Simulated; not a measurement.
# As3Ru2: what a guessed cell relaxes into, part 3 of 4

The task: take a trial cell of As3Ru2 to zero force and stress, then test the end with a random kick.

DFT PBE, scalar-relativistic, plane waves, PAW. The steps go on from the part before.

## (6) Variant: mp_grid.grid [3, 3, 3], occupations.method fermi_dirac, occupations.width 0.001

input.yaml

```yaml
crystal:
  lattice:
    - [4.684757754, 0.0, 0.0]
    - [0.0, 4.684757754, 0.0]
    - [0.0, 0.0, 4.684757754]
  atoms:
    - { symbol: As, position: [0.5, 0.0, 0.0] }
    - { symbol: As, position: [0.0, 0.5, 0.0] }
    - { symbol: As, position: [0.0, 0.0, 0.5] }
    - { symbol: Ru, position: [0.5, 0.5, 0.5], spin: 1.39 }
    - { symbol: Ru, position: [0.0, 0.0, 0.0], spin: -0.17 }
basis:
  ecutwfc: 420
kpoints:
  mp_grid: { grid: [3, 3, 3] }
hamiltonian:
  xc: pbe
scf:
  occupations: { method: fermi_dirac, width: 0.001 }
output:
  forces: true
  eigenvalues: true
  stress: true
magnetization:
  spin_polarized: true
```

Command:

```sh
dft run input.yaml --threads 1 --pin off --max-ram 2048MiB --backend cpu --events-out ev --progress --plain --runs-dir out
```

Output:

```text
Warning: RAYON_NUM_THREADS=1 ignored (pool sized by the plan → 1); use --threads N
Engine: dft, aarch64-unknown-linux-gnu
Pseudopotentials: kind: paw
Pseudopotential: As, paw, valence charge 15, recommended cutoff 420 eV (normal), As.paw
Pseudopotential: Ru, paw, valence charge 16, recommended cutoff 420 eV (normal), Ru.paw
Functional definition: PBE
  parameter kappa = 0.804
  parameter beta = 0.06672455060314922
  exchange = pbe_x(kappa = kappa, mu = beta*pi^2/3)
  correlation = pbe_c(beta = beta)
Crystal: 5 atoms, lattice volume = 102.816 Å³
Basis set: ecut = 420 eV, 2007 PW (Γ), exchange–correlation on 64×64×64 points (8 copies of the dense FFT grid, shifted against one another)
Bands: 48, of which v1, the nominal top of the filled ones, is band 39 counted from 1 (38 counted from 0)
Symmetry: 48 space group operations
Space group: Pm-3m (ITA 221), of the structure as read, at distance tolerance 4.7e-5 Å
Magnetic group: BNS 221.92 (UNI 1594), of the structure as read, at distance tolerance 4.7e-5 Å
k-points: 4 of 27
Non-local potential: As, projectors of the file, l = 0: 2, l = 1: 2, l = 2: 3, l = 3: 1
Non-local potential: Ru, projectors of the file, l = 0: 3, l = 1: 2, l = 2: 2, l = 3: 1
PAW form: soft (Blöchl's): semilocal exchange-correlation on the pseudo side does not see the compensation charge
PAW one-centre angular grid: As, 590 points (default); XC on 64 Gauss nodes
PAW one-centre angular grid: Ru, 590 points (default); XC on 64 Gauss nodes
Initial density: superposition of atomic densities (chi_scale 0.1, normalization cell)
Starting moments: Σ|m| = 1.56 μB on 2 of 5 sites
Initial wavefunctions: pseudopotential atomic-orbital guess
Functional: x = pbe(κ = 0.804, μ = 0.2195149727645171), c = pbe(β = 0.06672455060314922)
iter 1 solved again at ethr=2.97e-3 eV; its pass at ethr=3.10e-3 eV (dr2=2.29e0 eV) is discarded
SCF iter   1: F=—  HF=-26321.582879 eV  |F-HF|=—  |Δ(HF+E_count)|=         —  Δρ=3.44e-2 (↑3.44e-2 ↓1.93e-2)  dr2=2.30e0  dr2_m=1.38e-1  M=0.037 μB ∫|m|=1.701 μB  β_m=0.30  ethr=2.97e-3  ⟨swp⟩=1.0  Hψ=1757  notcnv=0
Mixer restart at iter 1: flushing history
preconditioner: auto → Resta (q_TF=auto, 2.600 Å⁻¹)  ε∞=8.8  [insulator: Δε(μ)=0.084 eV  Ē_g=7.293 eV  σ=0.001 eV  W_gap=0.88  n_scr=26 (ndim 8)  ℏωp=20.4 eV  f_vac=0.000  D(μ)=32.41/eV (n_scr^D=738)  ε∞_Penn≈8.8]
spin=Collinear: Resta preconditioning applied to the charge; magnetization (m = ρ↑ − ρ↓) channel mixes plain (no charge-response kernel on spin).
SCF iter   2: F=—  HF=-26320.643386 eV  |F-HF|=—  |Δ(HF+E_count)|=   9.39e-1  Δρ=1.99e-2 (↑1.99e-2 ↓1.25e-2)  dr2=6.78e-1  dr2_m=5.09e-2  M=0.111 μB ∫|m|=1.758 μB  β_m=0.46  ethr=2.97e-3  ⟨swp⟩=2.0  Hψ=512  notcnv=0
SCF iter   3: F=—  HF=-26320.438819 eV  |F-HF|=—  |Δ(HF+E_count)|=   2.05e-1  Δρ=8.41e-3 (↑8.41e-3 ↓5.52e-3)  dr2=2.80e-1  dr2_m=8.84e-3  M=0.259 μB ∫|m|=1.732 μB  β_m=0.73  ethr=8.80e-4  ⟨swp⟩=2.0  Hψ=541  notcnv=0  defer=24
SCF iter   4: F=—  HF=-26320.487521 eV  |F-HF|=—  |Δ(HF+E_count)|=         —  Δρ=4.17e-3 (↑4.17e-3 ↓2.42e-3)  dr2=1.83e-2  dr2_m=6.03e-3  M=0.259 μB ∫|m|=1.783 μB  β_m=0.73  ethr=3.63e-4  ⟨swp⟩=2.5  Hψ=572  notcnv=0  defer=24
Mixer restart at iter 4: flushing history
SCF iter   5: F=—  HF=-26320.485033 eV  |F-HF|=—  |Δ(HF+E_count)|=   2.49e-3  Δρ=1.60e-3 (↑1.60e-3 ↓1.59e-3)  dr2=3.54e-3  dr2_m=1.71e-3  M=0.259 μB ∫|m|=1.844 μB  β_m=0.84  ethr=2.37e-5  ⟨swp⟩=2.1  Hψ=769  notcnv=0  defer=24
SCF iter   6: F=—  HF=-26320.485012 eV  |F-HF|=—  |Δ(HF+E_count)|=   2.10e-5  Δρ=1.04e-3 (↑1.04e-3 ↓4.89e-4)  dr2=9.02e-4  dr2_m=4.19e-4  M=0.253 μB ∫|m|=1.881 μB  β_m=0.87  ethr=4.60e-6  ⟨swp⟩=2.0  Hψ=680  notcnv=0  defer=24
SCF iter   7: F=—  HF=-26320.485424 eV  |F-HF|=—  |Δ(HF+E_count)|=   4.12e-4  Δρ=1.16e-3 (↑1.16e-3 ↓6.99e-4)  dr2=7.22e-4  dr2_m=7.13e-4  M=0.198 μB ∫|m|=1.931 μB  β_m=0.94  ethr=1.17e-6  ⟨swp⟩=2.1  Hψ=751  notcnv=0  defer=24
SCF iter   8: F=—  HF=-26320.485860 eV  |F-HF|=—  |Δ(HF+E_count)|=         —  Δρ=1.58e-3 (↑1.58e-3 ↓1.13e-3)  dr2=1.01e-3  dr2_m=1.49e-3  M=0.141 μB ∫|m|=1.961 μB  β_m=0.94  ethr=9.38e-7  ⟨swp⟩=2.1  Hψ=513  notcnv=0  defer=24
Mixer restart at iter 8: flushing history
SCF iter   9: F=—  HF=-26320.485997 eV  |F-HF|=—  |Δ(HF+E_count)|=   1.37e-4  Δρ=7.72e-4 (↑7.72e-4 ↓7.15e-4)  dr2=1.54e-4  dr2_m=4.20e-4  M=0.111 μB ∫|m|=1.983 μB  β_m=0.97  ethr=9.38e-7  ⟨swp⟩=2.8  Hψ=790  notcnv=0  defer=24
SCF iter  10: F=—  HF=-26320.486065 eV  |F-HF|=—  |Δ(HF+E_count)|=   6.76e-5  Δρ=2.94e-4 (↑2.94e-4 ↓2.17e-4)  dr2=4.34e-5  dr2_m=4.29e-5  M=0.111 μB ∫|m|=1.995 μB  β_m=0.83  ethr=2.00e-7  ⟨swp⟩=3.0  Hψ=793  notcnv=0  defer=24
SCF iter  11: F=—  HF=-26320.486001 eV  |F-HF|=—  |Δ(HF+E_count)|=   6.41e-5  Δρ=1.47e-4 (↑1.01e-4 ↓1.47e-4)  dr2=2.32e-5  dr2_m=1.28e-5  M=0.111 μB ∫|m|=1.999 μB  β_m=0.91  ethr=5.63e-8  ⟨swp⟩=2.2  Hψ=745  notcnv=0  defer=24
SCF iter  12: F=—  HF=-26320.485999 eV  |F-HF|=—  |Δ(HF+E_count)|=   1.59e-6  Δρ=9.63e-5 (↑9.63e-5 ↓9.25e-5)  dr2=2.05e-6  dr2_m=7.20e-6  M=0.111 μB ∫|m|=2.001 μB  β_m=0.96  ethr=3.02e-8  ⟨swp⟩=2.1  Hψ=681  notcnv=0  defer=24
SCF iter  13: F=—  HF=-26320.486000 eV  |F-HF|=—  |Δ(HF+E_count)|=   5.32e-7  Δρ=3.47e-5 (↑3.47e-5 ↓2.17e-5)  dr2=4.43e-6  dr2_m=3.72e-7  M=0.111 μB ∫|m|=2.004 μB  β_m=0.98  ethr=2.66e-9  ⟨swp⟩=2.0  Hψ=709  notcnv=0  defer=24
SCF iter  14: F=—  HF=-26320.486000 eV  |F-HF|=—  |Δ(HF+E_count)|=   2.43e-7  Δρ=1.42e-5 (↑1.42e-5 ↓1.16e-5)  dr2=1.00e-7  dr2_m=1.24e-7  M=0.111 μB ∫|m|=2.004 μB  β_m=0.99  ethr=2.66e-9  ⟨swp⟩=2.0  Hψ=475  notcnv=0  defer=24
SCF iter  15: F=—  HF=-26320.486000 eV  |F-HF|=—  |Δ(HF+E_count)|=   4.09e-8  Δρ=1.11e-5 (↑1.11e-5 ↓8.20e-6)  dr2=2.59e-7  dr2_m=5.98e-8  M=0.111 μB ∫|m|=2.004 μB  β_m=0.99  ethr=1.30e-10  ⟨swp⟩=2.0  Hψ=692  notcnv=0  defer=24
SCF iter  16: F=—  HF=-26320.486000 eV  |F-HF|=—  |Δ(HF+E_count)|=   8.49e-9  Δρ=3.52e-6 (↑3.52e-6 ↓2.28e-6)  dr2=3.87e-9  dr2_m=6.57e-9  M=0.111 μB ∫|m|=2.005 μB  β_m=0.97  ethr=1.30e-10  ⟨swp⟩=2.0  Hψ=469  notcnv=0  defer=24
SCF iter  17: F=-26320.486000 eV  HF=-26320.486000 eV  |F-HF|=1.42e-8  |Δ(HF+E_count)|=   1.67e-9  Δρ=1.62e-6 (↑8.03e-7 ↓1.62e-6)  dr2=1.53e-8  dr2_m=1.93e-10  M=0.111 μB ∫|m|=2.005 μB  ethr=5.02e-12  ⟨swp⟩=6.6  Hψ=1387  notcnv=0
SCF 1 converged in 17 iterations: F = -26320.486000 eV  dr2 = 1.53e-8
SCF converged after 17 iterations
Magnetization: 0.1111 μB (38.5556 up, 38.4444 down)
Absolute magnetization: 2.0006 μB (∫|ρ↑−ρ↓|, with the PAW one-centre terms)
Spin contamination: 0.4618 ħ² per cell (⟨S²⟩ above its minimum at these occupations)
Per-site moments (μB) at R_I (Å): [(-0.07768860593167048, 0.9662312867624999), (-0.0776886059316702, 0.9662312867624999), (-0.07768860593167026, 0.9662312867624999), (1.0265020994815235, 1.3664573901287345), (-0.34992009099802146, 0.9662312867624999)]
Free energy (F): -26320.486000 eV
Harris-Foulkes:  -26320.486000 eV  (|F-HF|=1.42e-8)
Internal energy: -26320.485859 eV  (E = F + TS)
E sigma→0 (E₀):  -26320.485929 eV
Entropy (-TS):   -0.000141 eV (-0.028 meV/atom)
Fermi energy:    12.177121 eV
--- Per-component energies (eV) ---
  E_band       = -1070.805267
  E_kinetic    = 1338.065404
  E_local      = -8930.444022  (includes V_loc(G=0)·N_el)
  E_nonlocal   = -1316.497115
  E_hartree    = 4149.390704
  E_xc         = -614.116176
  E_vxc        = -709.717523  (∫ρ·V_xc dr)
  E_paw        = -12429.843676  (= ΣΔE_a)
  E_vpaw       = 249.007212  (= ΣTr[D̂ρ^β])
  E_aug_tail   = -0.000323  (compensation charges beyond the density's cutoff)
  E_ewald      = -8517.040655
  E_smearing   = -0.000141  (= −TS)
  E_closure    = -0.000000  (closes the sum)
  Σ components = -26320.486000   (vs F -26320.486000, Δ=0.00e0)
--- Forces (eV/Å), atoms counted from 1 ---
  atom   1  As    -0.00000000    -0.00000000     0.00000000
  atom   2  As     0.00000000    -0.00000000    -0.00000000
  atom   3  As    -0.00000000     0.00000000     0.00000000
  atom   4  Ru     0.00000000    -0.00000000     0.00000000
  atom   5  Ru     0.00000000     0.00000000    -0.00000000
  max |Σ_I F_I| component: 8.38e-29 eV/Å
--- Stress (GPa, compression-positive) ---
        0.814087      -0.000000       0.000000
       -0.000000       0.814087       0.000000
        0.000000       0.000000       0.814087
  P = ⅓ Tr σ = 0.8141 GPa (8.141 kbar)
--- Band table (eV; the first three rows and the last of 8) ---
  k-point 0 ↑: bands = ["-60.4885", "-59.6648", "-30.6110", "-30.6110", "-30.6110", "-29.7086", "-29.7086", "-29.7086", "-24.0017", "-24.0017", "-23.9983", "-23.9983", "-23.9983", "-23.9929", "-23.9210", "-23.9210", "-23.9210", "-23.9148", "-23.9148", "-23.9144", "-23.9012", "-23.9012", "-23.9012", "-0.8264", "1.6380", "1.6380", "8.2413", "8.2413", "8.2413", "9.5891", "9.5891", "9.5891", "10.8907", "10.8907", "11.4578", "11.4578", "11.4578", "12.2245", "12.2245", "12.2245", "12.4897", "12.4897", "12.6620", "13.5734", "13.5734", "13.5734", "19.3439", "19.3439"]
  k-point 1 ↑: bands = ["-60.4883", "-59.6648", "-30.6261", "-30.6114", "-30.6114", "-29.7091", "-29.7086", "-29.7086", "-24.0017", "-23.9998", "-23.9982", "-23.9982", "-23.9982", "-23.9947", "-23.9210", "-23.9155", "-23.9155", "-23.9148", "-23.9145", "-23.9055", "-23.9055", "-23.9012", "-23.8914", "-0.3239", "1.4186", "1.7028", "7.0822", "8.2806", "8.2806", "8.9076", "8.9076", "9.6764", "9.9646", "10.0806", "11.3499", "11.4048", "11.6177", "11.6177", "12.1764", "13.2127", "13.2643", "13.2643", "13.7075", "13.7075", "14.2808", "15.2975", "18.4078", "19.6364"]
  k-point 2 ↑: bands = ["-60.4881", "-59.6648", "-30.6265", "-30.6265", "-30.6118", "-29.7090", "-29.7090", "-29.7086", "-24.0005", "-23.9996", "-23.9994", "-23.9982", "-23.9970", "-23.9963", "-23.9156", "-23.9153", "-23.9146", "-23.9124", "-23.9076", "-23.9057", "-23.9053", "-23.8911", "-23.8911", "0.1958", "1.5244", "1.5908", "6.7325", "7.3561", "7.4017", "8.2172", "8.4642", "10.0047", "10.2447", "10.8403", "11.1217", "11.3470", "11.3823", "11.5263", "11.6996", "12.8241", "13.5338", "13.9510", "13.9601", "14.0374", "16.4357", "17.1860", "17.7372", "18.2078"]
  k-point 3 ↓: bands = ["-60.7788", "-58.9921", "-30.9307", "-30.9307", "-30.9307", "-28.9918", "-28.9917", "-28.9917", "-24.0298", "-24.0295", "-24.0295", "-24.0273", "-24.0261", "-24.0261", "-23.9279", "-23.9269", "-23.9269", "-23.9225", "-23.9225", "-23.9214", "-23.9043", "-23.9043", "-23.9043", "0.6065", "1.4554", "1.4554", "6.4724", "7.0772", "7.0772", "7.3978", "7.4173", "7.4173", "11.4803", "11.5053", "11.5053", "11.9122", "11.9122", "12.2387", "12.4488", "12.4488", "13.5999", "14.0994", "14.0994", "14.2750", "17.4446", "17.4446", "19.0237", "20.0739"]
```

It took 4.7 s on 1 thread of Arm Neoverse V2, shared host; peak memory 0.36 GiB.

```csv
run,ending,energy change,pressure (GPa),gap (eV),abs. moment (μB),force (eV/Å),cycles,time
step 5,converged,0,0.0,0.00,0.00,0.00,-,92 s
variant,converged,+43.0 meV/atom (σ→0),0.8,0.00,2.00,0.00,17,4.7 s
```

Changing the k-point mesh and smearing moves the energy by +43.0 meV/atom (σ→0 values), and the pressure goes from 0.0 to 0.8 GPa and the absolute moment goes from 0.00 to 2.00 μB. More than one kind of setting changed, and this run alone doesn't tell their shares apart. These settings are too coarse to quote as the system's properties.

## (7) Kick test: the unmoved cell on a coarse mesh

input.yaml

```yaml
crystal:
  lattice:
    - [-4.684757754, 0.0, 0.0]
    - [0.0, 0.0, -4.684757754]
    - [0.0, -9.369515508, 0.0]
  atoms:
    - { symbol: As, position: [0.5, 0.0, 0.5] }
    - { symbol: As, position: [0.5, 0.0, 1.0] }
    - { symbol: As, position: [0.0, 0.0, 0.75] }
    - { symbol: As, position: [1.0, 0.0, 0.25] }
    - { symbol: As, position: [1.0, 0.5, 0.5] }
    - { symbol: As, position: [0.0, 0.5, 0.0] }
    - { symbol: Ru, position: [0.5, 0.5, 0.75] }
    - { symbol: Ru, position: [0.5, 0.5, 0.25] }
    - { symbol: Ru, position: [1.0, 0.0, 1.0] }
    - { symbol: Ru, position: [1.0, 1.0, 0.5] }
basis:
  ecutwfc: 420
kpoints:
  mp_grid: { grid: [6, 6, 4] }
hamiltonian:
  xc: pbe
scf:
  occupations: { method: gaussian, width: 0.2 }
  lower_state_search: "off"
output:
  forces: true
  stress: true
  eigenvalues: true
```

Command:

```sh
dft run input.yaml --threads 1 --pin off --max-ram 2048MiB --backend cpu --events-out ev --progress --plain --runs-dir out
```

Output, shortened:

```text
[...]
SCF converged after 9 iterations
Free energy (F): -52641.467277 eV
[...]
E sigma→0 (E₀):  -52641.383058 eV
Entropy (-TS):   -0.168439 eV (-16.844 meV/atom)
Fermi energy:    12.177512 eV
[...]
--- Forces (eV/Å), atoms counted from 1 ---
  atom   1  As    -0.00000000     0.00000000    -0.00000000
  atom   2  As    -0.00000000     0.00000000    -0.00000000
  atom   3  As     0.00000000     0.00000000     0.00000000
[...]
  atom   5  As     0.00000000     0.00000000    -0.00000000
  atom   6  As     0.00000000     0.00000000    -0.00000000
  atom   7  Ru     0.00000000     0.00000000     0.00000000
  atom   8  Ru     0.00000000     0.00000000     0.00000000
[...]
--- Stress (GPa, compression-positive) ---
        0.109932       0.000000      -0.000000
        0.000000       0.156072       0.000000
        0.000000       0.000000       0.109932
  P = ⅓ Tr σ = 0.1253 GPa (1.253 kbar)
--- Band table (eV; the first three rows and the last of 30) ---
[...]
```

It took 22 s on 1 thread of Arm Neoverse V2, shared host; peak memory 0.68 GiB.

The cell holds 10 atoms, 2 times the relaxed one.

## (8) Kicked and relaxed without symmetry

Atoms are moved at random (σ = 0.05 Å a coordinate) and the cell is strained at random (σ = 1.5 % a component).

input.yaml

```yaml
crystal:
  lattice:
    - [-4.6821786194, 0.0549660169, -0.0682090417]
    - [-0.0682090417, 0.0035301345, -4.7186684792]
    - [0.1099320338, -9.4759616579, 0.0070602691]
  atoms:
    - { symbol: As, position: [0.4832950637, 0.0083887932, 0.5106696638] }
    - { symbol: As, position: [0.5113367703, 0.0051009474, 0.9908097098] }
    - { symbol: As, position: [-0.0129799808, -0.0062439926, 0.7531240356] }
    - { symbol: As, position: [1.0106900134, 0.002652555, 0.2423934124] }
    - { symbol: As, position: [1.0073174717, 0.4928413668, 0.5031118501] }
    - { symbol: As, position: [-0.0054812141, 0.5127256372, 0.0019913753] }
    - { symbol: Ru, position: [0.5083980179, 0.4986692207, 0.7537911898] }
    - { symbol: Ru, position: [0.4917260689, 0.4986704258, 0.2567020882] }
    - { symbol: Ru, position: [0.9975213168, -0.0104411056, 0.9886462551] }
    - { symbol: Ru, position: [1.0081764723, 0.9976361521, 0.4987604199] }
basis:
  ecutwfc: 420
kpoints:
  mp_grid: { grid: [6, 6, 4] }
hamiltonian:
  xc: pbe
scf:
  occupations: { method: gaussian, width: 0.2 }
  lower_state_search: "off"
output:
  forces: true
  stress: true
  eigenvalues: true
relax:
  adjacent_minimum: "off"
  f_tol: 0.025
  max_steps: 60
  cell: { stress_tol: 0.25 }
```

Command:

```sh
dft run input.yaml --threads 1 --pin off --max-ram 2048MiB --backend cpu --events-out ev --progress --plain --runs-dir out
```

Output:

```text
Warning: RAYON_NUM_THREADS=1 ignored (pool sized by the plan → 1); use --threads N
Engine: dft, aarch64-unknown-linux-gnu
Pseudopotentials: kind: paw
Pseudopotential: As, paw, valence charge 15, recommended cutoff 420 eV (normal), As.paw
Pseudopotential: Ru, paw, valence charge 16, recommended cutoff 420 eV (normal), Ru.paw
Functional definition: PBE
  parameter kappa = 0.804
  parameter beta = 0.06672455060314922
  exchange = pbe_x(kappa = kappa, mu = beta*pi^2/3)
  correlation = pbe_c(beta = beta)
Crystal: 10 atoms, lattice volume = 209.286 Å³
Basis set: ecut = 420 eV, 4083 PW (Γ), exchange–correlation on 64×64×128 points (8 copies of the dense FFT grid, shifted against one another)
Bands: 93, of which v1, the nominal top of the filled ones, is band 77 counted from 1 (76 counted from 0)
Symmetry: 1 space group operations
Space group: P1 (ITA 1), of the structure as read, at distance tolerance 5.9e-5 Å
k-points: 76 of 144 (time reversal used)
Non-local potential: As, projectors of the file, l = 0: 2, l = 1: 2, l = 2: 3, l = 3: 1
Non-local potential: Ru, projectors of the file, l = 0: 3, l = 1: 2, l = 2: 2, l = 3: 1
PAW form: soft (Blöchl's): semilocal exchange-correlation on the pseudo side does not see the compensation charge
PAW one-centre angular grid: As, 590 points (default); XC on 64 Gauss nodes
PAW one-centre angular grid: Ru, 590 points (default); XC on 64 Gauss nodes
Initial density: superposition of atomic densities (neutral atoms: chi_scale 0, normalization atom), corrected by the library's trained network
Initial wavefunctions: pseudopotential atomic-orbital guess
Functional: x = pbe(κ = 0.804, μ = 0.2195149727645171), c = pbe(β = 0.06672455060314922)
SCF iter   1: F=—  HF=-52641.276865 eV  |F-HF|=—  |Δ(HF+E_count)|=         —  Δρ=2.10e-2  dr2=2.59e0  ethr=1.77e-3  ⟨swp⟩=5.5  Hψ=23609  notcnv=0
preconditioner: auto → Kerker (q_TF=auto, 2.592 Å⁻¹)  [metal: Δε(μ)=0.002 eV  Ē_g=6.417 eV  σ=0.200 eV  W_gap=0.01  n_scr=54 (ndim 8)  ℏωp=20.2 eV  f_vac=0.000  D(μ)=10.37/eV (n_scr^D=92)]
SCF iter   2: F=—  HF=-52641.197714 eV  |F-HF|=—  |Δ(HF+E_count)|=   7.92e-2  Δρ=1.06e-2  dr2=7.31e-1  ethr=1.68e-3  ⟨swp⟩=1.0  Hψ=8132  notcnv=0
SCF iter   3: F=—  HF=-52641.161045 eV  |F-HF|=—  |Δ(HF+E_count)|=   3.67e-2  Δρ=1.34e-3  dr2=1.14e-2  ethr=4.75e-4  ⟨swp⟩=1.0  Hψ=6703  notcnv=0
SCF iter   4: F=—  HF=-52641.159370 eV  |F-HF|=—  |Δ(HF+E_count)|=   1.67e-3  Δρ=4.85e-4  dr2=7.94e-4  ethr=7.39e-6  ⟨swp⟩=2.1  Hψ=8922  notcnv=0
SCF iter   5: F=—  HF=-52641.159220 eV  |F-HF|=—  |Δ(HF+E_count)|=   1.51e-4  Δρ=1.84e-4  dr2=1.11e-4  ethr=5.16e-7  ⟨swp⟩=2.0  Hψ=9462  notcnv=0
SCF iter   6: F=—  HF=-52641.159200 eV  |F-HF|=—  |Δ(HF+E_count)|=   1.96e-5  Δρ=1.03e-4  dr2=3.73e-5  ethr=7.24e-8  ⟨swp⟩=2.0  Hψ=12195  notcnv=0
SCF iter   7: F=—  HF=-52641.159505 eV  |F-HF|=—  |Δ(HF+E_count)|=   3.05e-4  Δρ=3.87e-5  dr2=4.20e-6  ethr=2.42e-8  ⟨swp⟩=2.0  Hψ=8762  notcnv=0
SCF iter   8: F=—  HF=-52641.159506 eV  |F-HF|=—  |Δ(HF+E_count)|=   9.25e-7  Δρ=1.18e-5  dr2=3.54e-7  ethr=2.72e-9  ⟨swp⟩=2.5  Hψ=11252  notcnv=0
SCF iter   9: F=-52641.159506 eV  HF=-52641.159506 eV  |F-HF|=2.40e-8  |Δ(HF+E_count)|=   7.71e-8  Δρ=4.49e-6  dr2=5.20e-8  ethr=6.49e-11  ⟨swp⟩=9.1  Hψ=25014  notcnv=0
SCF 1 converged in 9 iterations: F = -52641.159506 eV  dr2 = 5.20e-8
relax step   1: F+E_penalty+E_count = -52641.15950558 eV  Δ(F+E_penalty+E_count) = +0.000e0 eV  max|allowed force component| = 2.138e0 eV/Å  Δτ_max = 0.0000 Å  P = -0.540 GPa  Ω = 209.286 Å³  (9 SCF iters, dr2 threshold 1.00e-7 eV, accepted)
Crystal: 10 atoms, lattice volume = 203.756 Å³
Basis set: ecut = 420 eV, 3993 PW (Γ), exchange–correlation on 64×64×128 points (8 copies of the dense FFT grid, shifted against one another)
Initial density: handed on by an earlier stage of this run
Initial wavefunctions: those handed on with the density
iter 1 solved again at ethr=2.50e-4 eV; its pass at ethr=3.10e-3 eV (dr2=3.85e-1 eV) is discarded
SCF iter   1: F=—  HF=-52642.037554 eV  |F-HF|=—  |Δ(HF+E_count)|=         —  Δρ=1.31e-2  dr2=3.86e-1  ethr=2.50e-4  ⟨swp⟩=1.0  Hψ=35026  notcnv=0
preconditioner: auto → Kerker (q_TF=auto, 2.604 Å⁻¹)  [metal: Δε(μ)=0.008 eV  Ē_g=6.549 eV  σ=0.200 eV  W_gap=0.02  n_scr=54 (ndim 8)  ℏωp=20.5 eV  f_vac=0.000  D(μ)=8.81/eV (n_scr^D=72)]
SCF iter   2: F=—  HF=-52641.998058 eV  |F-HF|=—  |Δ(HF+E_count)|=   3.95e-2  Δρ=7.37e-3  dr2=1.28e-1  ethr=2.50e-4  ⟨swp⟩=1.0  Hψ=7068  notcnv=0
SCF iter   3: F=—  HF=-52641.978386 eV  |F-HF|=—  |Δ(HF+E_count)|=   1.97e-2  Δρ=1.04e-3  dr2=3.18e-3  ethr=8.28e-5  ⟨swp⟩=2.0  Hψ=8838  notcnv=0
SCF iter   4: F=—  HF=-52641.978230 eV  |F-HF|=—  |Δ(HF+E_count)|=   1.56e-4  Δρ=3.63e-4  dr2=4.71e-4  ethr=2.07e-6  ⟨swp⟩=2.0  Hψ=11364  notcnv=0
SCF iter   5: F=—  HF=-52641.978406 eV  |F-HF|=—  |Δ(HF+E_count)|=   1.76e-4  Δρ=1.69e-4  dr2=9.94e-5  ethr=3.06e-7  ⟨swp⟩=2.0  Hψ=12277  notcnv=0
SCF iter   6: F=—  HF=-52641.978381 eV  |F-HF|=—  |Δ(HF+E_count)|=   2.49e-5  Δρ=7.48e-5  dr2=1.84e-5  ethr=6.45e-8  ⟨swp⟩=2.0  Hψ=11920  notcnv=0
SCF iter   7: F=—  HF=-52641.978380 eV  |F-HF|=—  |Δ(HF+E_count)|=   8.54e-7  Δρ=2.91e-5  dr2=2.11e-6  ethr=1.19e-8  ⟨swp⟩=2.0  Hψ=11723  notcnv=0
SCF iter   8: F=-52641.978380 eV  HF=-52641.978380 eV  |F-HF|=1.45e-7  |Δ(HF+E_count)|=   2.04e-7  Δρ=1.05e-5  dr2=3.96e-7  ethr=6.49e-10  ⟨swp⟩=5.4  Hψ=27667  notcnv=0
SCF 2 converged in 8 iterations: F = -52641.978380 eV  dr2 = 3.96e-7
relax step   2: F+E_penalty+E_count = -52641.97838028 eV  Δ(F+E_penalty+E_count) = -8.189e-1 eV  max|allowed force component| = 1.164e0 eV/Å  Δτ_max = 0.1600 Å  P = +0.533 GPa  Ω = 203.756 Å³  energy of the carried Pulay correction = +1.176e-3 eV  (8 SCF iters, dr2 threshold 1.00e-6 eV, accepted)
Crystal: 10 atoms, lattice volume = 199.687 Å³
Basis set: ecut = 420 eV, 3893 PW (Γ), exchange–correlation on 64×64×128 points (8 copies of the dense FFT grid, shifted against one another)
```

It took 5.1 min on 1 thread of Arm Neoverse V2, shared host.

The run hit its time limit, so its numbers aren't used.

(Part 3 of 4 ends here.)
